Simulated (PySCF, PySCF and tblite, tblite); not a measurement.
# C₂H₁₅N₃Si₄: conformers and averaged spectra

Aim: find the conformers of C₂H₁₅N₃Si₄ (`C[Si]1(C)N[SiH2]N[Si@H]([SiH3])N1`), weigh them, and average their properties.

Programs: PySCF 2.14.0 with density-fitted response routines of our own, and tblite 0.8.0. All values are computed, except where a source is named. Atoms count from 0 throughout.

## 1. The starting structure

24 atoms, charge 0, multiplicity 1; geometry from: MMFF94s geometry.

Bonds of the start (Å): C0–H10 1.11, C0–H11 1.09, C0–H9 1.10, C0–Si1 1.86, C2–H12 1.11, C2–H13 1.09, C2–H14 1.10, N3–H15 1.03, N3–Si4 1.67, N5–H18 1.01, N5–Si6 1.69, N8–H23 1.02, Si1–C2 1.85, Si1–N3 1.67, Si1–N8 1.69, Si4–H16 1.47, Si4–H17 1.48, Si4–N5 1.66, Si6–H19 1.47, Si6–N8 1.67, Si6–Si7 2.37, Si7–H20 1.48, Si7–H21 1.48, Si7–H22 1.50.

## 2. GFN2-xTB relaxation, conformer 1

What the job is given:

```
{"job": {"xc": "GFN2-xTB", "basis": "xTB", "kind": "relax"}, "charge": 0, "multiplicity": 1}
C     -1.338100    -0.002300     1.606000
Si    -1.115800     0.489600    -0.178800
C     -2.329300     1.836500    -0.568200
N     -1.369100    -0.781100    -1.240200
Si    -0.081100    -1.791400    -1.573400
N      1.042200    -1.616200    -0.364800
Si     1.682200    -0.051700    -0.309900
Si     2.916000     0.353600     1.668700
N      0.433900     1.039500    -0.547000
H     -1.102200     0.830500     2.278900
H     -2.393500    -0.272600     1.794300
H     -0.735800    -0.859000     1.900900
H     -3.369300     1.497500    -0.396300
H     -2.165600     2.715700     0.059000
H     -2.253700     2.163000    -1.614200
H     -2.153900    -1.351000    -0.907000
H     -0.567100    -3.175500    -1.548800
H      0.505600    -1.479100    -2.897300
H      1.795500    -2.282300    -0.494600
H      2.603200     0.086100    -1.450900
H      3.981500    -0.668500     1.801200
H      3.540700     1.699900     1.626400
H      2.029800     0.271400     2.872300
H      0.432000     1.367200    -1.508600
```

Run with:

```sh
OMP_NUM_THREADS=1 python ens_run.py task.json out
```

One launch serves the whole session.

What it wrote:

```text
step      E/eV     max force
  0    -753.78179    3.502
  1    -754.21907    1.429
  2    -754.33345    0.623
  3    -754.38789    0.607
  4    -754.45338    0.725
  5    -754.49984    0.618
  6    -754.55270    0.457
  7    -754.60512    0.491
  8    -754.64743    0.406
  9    -754.67170    0.276
 10    -754.68645    0.243
 11    -754.70174    0.304
 12    -754.71654    0.304
 13    -754.72728    0.225
 14    -754.73484    0.200
 15    -754.74201    0.224
 16    -754.74924    0.245
 17    -754.75747    0.295
 18    -754.76607    0.225
 19    -754.77563    0.147
 20    -754.78066    0.141
 21    -754.78807    0.171
 22    -754.79426    0.214
 23    -754.80131    0.228
 24    -754.80709    0.149
 25    -754.81131    0.128
 26    -754.81476    0.143
 27    -754.81890    0.158
 28    -754.82336    0.151
 29    -754.82700    0.140
 30    -754.82891    0.123
 31    -754.83099    0.120
 32    -754.83439    0.168
 33    -754.83855    0.162
 34    -754.84229    0.144
 35    -754.84494    0.098
 36    -754.84724    0.095
 37    -754.84945    0.137
 38    -754.85140    0.091
 39    -754.85340    0.095
 40    -754.85527    0.097
 41    -754.85678    0.092
 42    -754.85820    0.077
 43    -754.85965    0.072
 44    -754.86147    0.100
 45    -754.86341    0.099
 46    -754.86489    0.077
 47    -754.86582    0.070
 48    -754.86666    0.061
 49    -754.86775    0.081
 50    -754.86902    0.100
 51    -754.87008    0.077
 52    -754.87072    0.061
 53    -754.87131    0.086
 54    -754.87207    0.062
 55    -754.87370    0.063
 56    -754.87434    0.052
 57    -754.87522    0.053
 58    -754.87584    0.041
 59    -754.87654    0.056
 60    -754.87719    0.064
 61    -754.87787    0.058
 62    -754.87851    0.048
 63    -754.87905    0.041
 64    -754.87947    0.048
 65    -754.87982    0.046
 66    -754.88021    0.039
 67    -754.88021    0.039
 68    -754.88039    0.035
 69    -754.88070    0.033
 70    -754.88087    0.035
 71    -754.88110    0.032
 72    -754.88126    0.034
 73    -754.88143    0.038
 74    -754.88166    0.039
 75    -754.88195    0.044
 76    -754.88219    0.036
 77    -754.88234    0.022
 78    -754.88245    0.020
 79    -754.88258    0.028
 80    -754.88274    0.035
 81    -754.88290    0.032
 82    -754.88304    0.024
 83    -754.88314    0.025
 84    -754.88324    0.024
 85    -754.88335    0.024
 86    -754.88347    0.027
 87    -754.88359    0.024
 88    -754.88374    0.024
 89    -754.88392    0.032
 90    -754.88412    0.030
 91    -754.88429    0.024
 92    -754.88443    0.028
 93    -754.88456    0.023
 94    -754.88470    0.028
 95    -754.88486    0.026
 96    -754.88503    0.028
 97    -754.88520    0.029
 98    -754.88535    0.027
 99    -754.88549    0.030
100    -754.88562    0.026
101    -754.88573    0.024
102    -754.88584    0.021
103    -754.88592    0.020
104    -754.88600    0.017
105    -754.88605    0.019
106    -754.88610    0.016
107    -754.88615    0.016
108    -754.88620    0.018
109    -754.88626    0.020
110    -754.88630    0.016
111    -754.88634    0.013
112    -754.88637    0.016
113    -754.88642    0.019
114    -754.88647    0.026
115    -754.88652    0.020
116    -754.88656    0.014
117    -754.88659    0.013
118    -754.88663    0.016
119    -754.88667    0.022
120    -754.88673    0.020
121    -754.88680    0.018
122    -754.88686    0.017
123    -754.88692    0.016
124    -754.88697    0.015
125    -754.88701    0.016
126    -754.88707    0.019
127    -754.88713    0.022
128    -754.88719    0.019
129    -754.88725    0.018
130    -754.88729    0.016
131    -754.88733    0.014
132    -754.88737    0.013
133    -754.88740    0.014
134    -754.88744    0.019
135    -754.88749    0.029
136    -754.88755    0.031
137    -754.88761    0.019
138    -754.88764    0.017
139    -754.88767    0.017
140    -754.88772    0.025
141    -754.88777    0.028
142    -754.88784    0.019
143    -754.88788    0.015
144    -754.88792    0.015
145    -754.88798    0.027
146    -754.88805    0.033
147    -754.88815    0.026
148    -754.88824    0.018
149    -754.88831    0.021
150    -754.88841    0.029
151    -754.88851    0.033
152    -754.88859    0.031
153    -754.88864    0.013
154    -754.88868    0.012
155    -754.88870    0.013
156    -754.88875    0.013
157    -754.88880    0.011
158    -754.88885    0.015
159    -754.88889    0.017
160    -754.88892    0.014
161    -754.88894    0.008
162    -754.88896    0.008
163    -754.88898    0.008
164    -754.88901    0.011
165    -754.88904    0.016
166    -754.88907    0.011
167    -754.88909    0.015
168    -754.88912    0.015
169    -754.88916    0.014
170    -754.88919    0.011
171    -754.88923    0.013
172    -754.88925    0.013
173    -754.88928    0.012
174    -754.88931    0.012
175    -754.88934    0.010
176    -754.88936    0.009
177    -754.88938    0.009
178    -754.88940    0.009
179    -754.88941    0.009
180    -754.88943    0.008
181    -754.88944    0.009
182    -754.88946    0.010
183    -754.88948    0.024
184    -754.88950    0.015
185    -754.88955    0.022
186    -754.88962    0.017
187    -754.88967    0.015
188    -754.88972    0.012
189    -754.88975    0.013
190    -754.88979    0.015
191    -754.88983    0.016
192    -754.88986    0.013
193    -754.88989    0.013
194    -754.88992    0.012
195    -754.88994    0.012
196    -754.88996    0.013
197    -754.88998    0.012
198    -754.89000    0.012
199    -754.89002    0.009
200    -754.89005    0.011
201    -754.89007    0.012
202    -754.89010    0.009
203    -754.89011    0.018
204    -754.89013    0.009
205    -754.89015    0.013
206    -754.89017    0.010
207    -754.89018    0.007
208    -754.89019    0.006
209    -754.89020    0.008
210    -754.89021    0.008
211    -754.89022    0.005
212    -754.89023    0.005
213    -754.89023    0.006
214    -754.89024    0.007
215    -754.89024    0.006
216    -754.89025    0.006
217    -754.89026    0.008
218    -754.89026    0.008
219    -754.89027    0.008
220    -754.89028    0.008
221    -754.89029    0.007
222    -754.89030    0.006
223    -754.89030    0.005
224    -754.89031    0.007
225    -754.89032    0.007
226    -754.89033    0.009
227    -754.89034    0.006
228    -754.89035    0.006
229    -754.89035    0.007
230    -754.89036    0.009
231    -754.89037    0.011
232    -754.89038    0.011
233    -754.89039    0.008
234    -754.89040    0.006
235    -754.89041    0.007
236    -754.89042    0.008
237    -754.89042    0.006
238    -754.89043    0.004
239    -754.89043    0.004
240    -754.89043    0.005
241    -754.89044    0.005
242    -754.89044    0.004
243    -754.89044    0.003
```

Wall time 3.1 s (1 thread of Arm Neoverse V1, shared host).

The energy fell by 1.109 eV, and the atoms moved 0.47 Å (root mean square).

## 3. GFN2-xTB relaxation, conformer 2

What the job is given:

```
{"job": {"xc": "GFN2-xTB", "basis": "xTB", "kind": "relax"}, "charge": 0, "multiplicity": 1}
C     -2.684700     1.045400    -0.632100
Si    -1.292500    -0.078300    -0.166000
C     -1.685200    -1.815300    -0.714800
N     -1.088200    -0.032500     1.498500
Si     0.438200     0.242200     2.116800
N      1.406900    -0.771600     1.199000
Si     1.578000    -0.198500    -0.376500
Si     3.427900     1.229700    -0.695400
N      0.127900     0.478200    -0.857700
H     -3.633800     0.722600    -0.162400
H     -2.500800     2.075200    -0.314400
H     -2.844300     1.050200    -1.714000
H     -0.935300    -2.530800    -0.400700
H     -2.644700    -2.142000    -0.298300
H     -1.783000    -1.848800    -1.806400
H     -1.520200    -0.831200     1.980100
H      0.848100     1.665000     2.041600
H      0.447500    -0.259600     3.495700
H      1.034500    -1.706100     1.218500
H      1.760600    -1.402400    -1.206900
H      3.310200     2.445900     0.160500
H      4.691100     0.521800    -0.370900
H      3.481900     1.658700    -2.114300
H      0.048100     0.502000    -1.872300
```

What it wrote:

```text
step      E/eV     max force
  0    -753.72285    3.553
  1    -754.14405    1.354
  2    -754.25351    0.510
  3    -754.30691    0.481
  4    -754.36476    0.573
  5    -754.40158    0.426
  6    -754.43940    0.398
  7    -754.47668    0.464
  8    -754.50999    0.538
  9    -754.53477    0.402
 10    -754.55621    0.295
 11    -754.58094    0.362
 12    -754.60579    0.393
 13    -754.62576    0.378
 14    -754.64232    0.257
 15    -754.65921    0.285
 16    -754.67519    0.245
 17    -754.68493    0.565
 18    -754.69373    0.254
 19    -754.70083    0.202
 20    -754.70917    0.216
 21    -754.71943    0.275
 22    -754.73360    0.299
 23    -754.74469    0.244
 24    -754.75121    0.149
 25    -754.75592    0.156
 26    -754.75943    0.142
 27    -754.76365    0.135
 28    -754.76926    0.141
 29    -754.77597    0.165
 30    -754.78145    0.288
 31    -754.77510    0.675
 32    -754.78771    0.120
 33    -754.79039    0.114
 34    -754.79771    0.333
 35    -754.80065    0.114
 36    -754.80268    0.108
 37    -754.80836    0.095
 38    -754.81101    0.113
 39    -754.81411    0.104
 40    -754.81616    0.105
 41    -754.81845    0.112
 42    -754.82067    0.146
 43    -754.82307    0.131
 44    -754.82519    0.128
 45    -754.82751    0.124
 46    -754.83047    0.189
 47    -754.83536    0.193
 48    -754.84004    0.188
 49    -754.84368    0.148
 50    -754.84220    0.446
 51    -754.84764    0.124
 52    -754.84916    0.116
 53    -754.85337    0.083
 54    -754.85416    0.081
 55    -754.85617    0.098
 56    -754.85739    0.117
 57    -754.85985    0.134
 58    -754.86173    0.089
 59    -754.86317    0.066
 60    -754.86406    0.110
 61    -754.86502    0.094
 62    -754.86621    0.136
 63    -754.86755    0.077
 64    -754.86866    0.092
 65    -754.86962    0.086
 66    -754.87053    0.069
 67    -754.87138    0.120
 68    -754.87201    0.068
 69    -754.87255    0.064
 70    -754.87315    0.059
 71    -754.87406    0.074
 72    -754.87515    0.077
 73    -754.87616    0.075
 74    -754.87694    0.086
 75    -754.87752    0.080
 76    -754.87801    0.047
 77    -754.87850    0.051
 78    -754.87894    0.057
 79    -754.87932    0.056
 80    -754.87964    0.060
 81    -754.87998    0.059
 82    -754.88040    0.050
 83    -754.88078    0.033
 84    -754.88078    0.033
 85    -754.88087    0.024
 86    -754.88107    0.032
 87    -754.88119    0.031
 88    -754.88132    0.024
 89    -754.88142    0.027
 90    -754.88150    0.025
 91    -754.88158    0.024
 92    -754.88167    0.025
 93    -754.88176    0.023
 94    -754.88187    0.026
 95    -754.88197    0.023
 96    -754.88206    0.022
 97    -754.88212    0.018
 98    -754.88218    0.016
 99    -754.88224    0.018
100    -754.88233    0.024
101    -754.88245    0.027
102    -754.88256    0.022
103    -754.88266    0.018
104    -754.88276    0.024
105    -754.88286    0.026
106    -754.88295    0.024
107    -754.88302    0.018
108    -754.88307    0.017
109    -754.88312    0.017
110    -754.88318    0.017
111    -754.88326    0.018
112    -754.88333    0.024
113    -754.88340    0.025
114    -754.88347    0.022
115    -754.88356    0.021
116    -754.88368    0.022
117    -754.88385    0.025
118    -754.88405    0.035
119    -754.88427    0.033
120    -754.88449    0.036
121    -754.88472    0.029
122    -754.88498    0.045
123    -754.88526    0.051
124    -754.88553    0.039
125    -754.88578    0.039
126    -754.88605    0.037
127    -754.88638    0.049
128    -754.88673    0.053
129    -754.88700    0.039
130    -754.88722    0.040
131    -754.88739    0.035
132    -754.88765    0.031
133    -754.88781    0.030
134    -754.88797    0.023
135    -754.88807    0.025
136    -754.88817    0.024
137    -754.88829    0.026
138    -754.88841    0.027
139    -754.88851    0.019
140    -754.88859    0.015
141    -754.88867    0.021
142    -754.88876    0.027
143    -754.88887    0.028
144    -754.88898    0.021
145    -754.88905    0.013
146    -754.88910    0.012
147    -754.88913    0.014
148    -754.88916    0.012
149    -754.88919    0.011
150    -754.88923    0.013
151    -754.88927    0.023
152    -754.88932    0.027
153    -754.88937    0.020
154    -754.88941    0.011
155    -754.88945    0.013
156    -754.88950    0.024
157    -754.88957    0.032
158    -754.88965    0.026
159    -754.88973    0.015
160    -754.88980    0.015
161    -754.88986    0.021
162    -754.88991    0.019
163    -754.88995    0.017
164    -754.88998    0.011
165    -754.89002    0.014
166    -754.89006    0.017
167    -754.89010    0.015
168    -754.89014    0.018
169    -754.89017    0.009
170    -754.89019    0.010
171    -754.89020    0.010
172    -754.89023    0.012
173    -754.89025    0.012
174    -754.89027    0.011
175    -754.89029    0.011
176    -754.89032    0.015
177    -754.89035    0.017
178    -754.89039    0.014
179    -754.89042    0.012
180    -754.89045    0.012
181    -754.89049    0.016
182    -754.89054    0.019
183    -754.89059    0.017
184    -754.89064    0.013
185    -754.89067    0.012
186    -754.89071    0.012
187    -754.89074    0.014
188    -754.89078    0.017
189    -754.89082    0.017
190    -754.89086    0.019
191    -754.89089    0.014
192    -754.89092    0.011
193    -754.89095    0.014
194    -754.89098    0.019
195    -754.89102    0.021
196    -754.89105    0.016
197    -754.89107    0.009
198    -754.89109    0.009
199    -754.89110    0.010
200    -754.89112    0.014
201    -754.89115    0.015
202    -754.89119    0.018
203    -754.89124    0.015
204    -754.89127    0.011
205    -754.89130    0.015
206    -754.89133    0.013
207    -754.89137    0.013
208    -754.89143    0.013
209    -754.89148    0.014
210    -754.89153    0.014
211    -754.89158    0.014
212    -754.89162    0.013
213    -754.89166    0.014
214    -754.89170    0.014
215    -754.89173    0.013
216    -754.89177    0.014
217    -754.89180    0.014
218    -754.89184    0.015
219    -754.89188    0.016
220    -754.89192    0.013
221    -754.89194    0.008
222    -754.89195    0.006
223    -754.89196    0.010
224    -754.89197    0.013
225    -754.89200    0.014
226    -754.89202    0.008
227    -754.89203    0.007
228    -754.89203    0.009
229    -754.89205    0.010
230    -754.89207    0.010
231    -754.89209    0.010
232    -754.89210    0.006
233    -754.89211    0.008
234    -754.89212    0.008
235    -754.89213    0.008
236    -754.89214    0.007
237    -754.89215    0.007
238    -754.89215    0.007
239    -754.89215    0.005
240    -754.89216    0.006
241    -754.89217    0.005
242    -754.89217    0.004
```

It took 3.2 s on 1 thread of Arm Neoverse V1, shared host.

Gain 1.169 eV; displacement 0.64 Å root mean square.

[end of part 1 of 4]
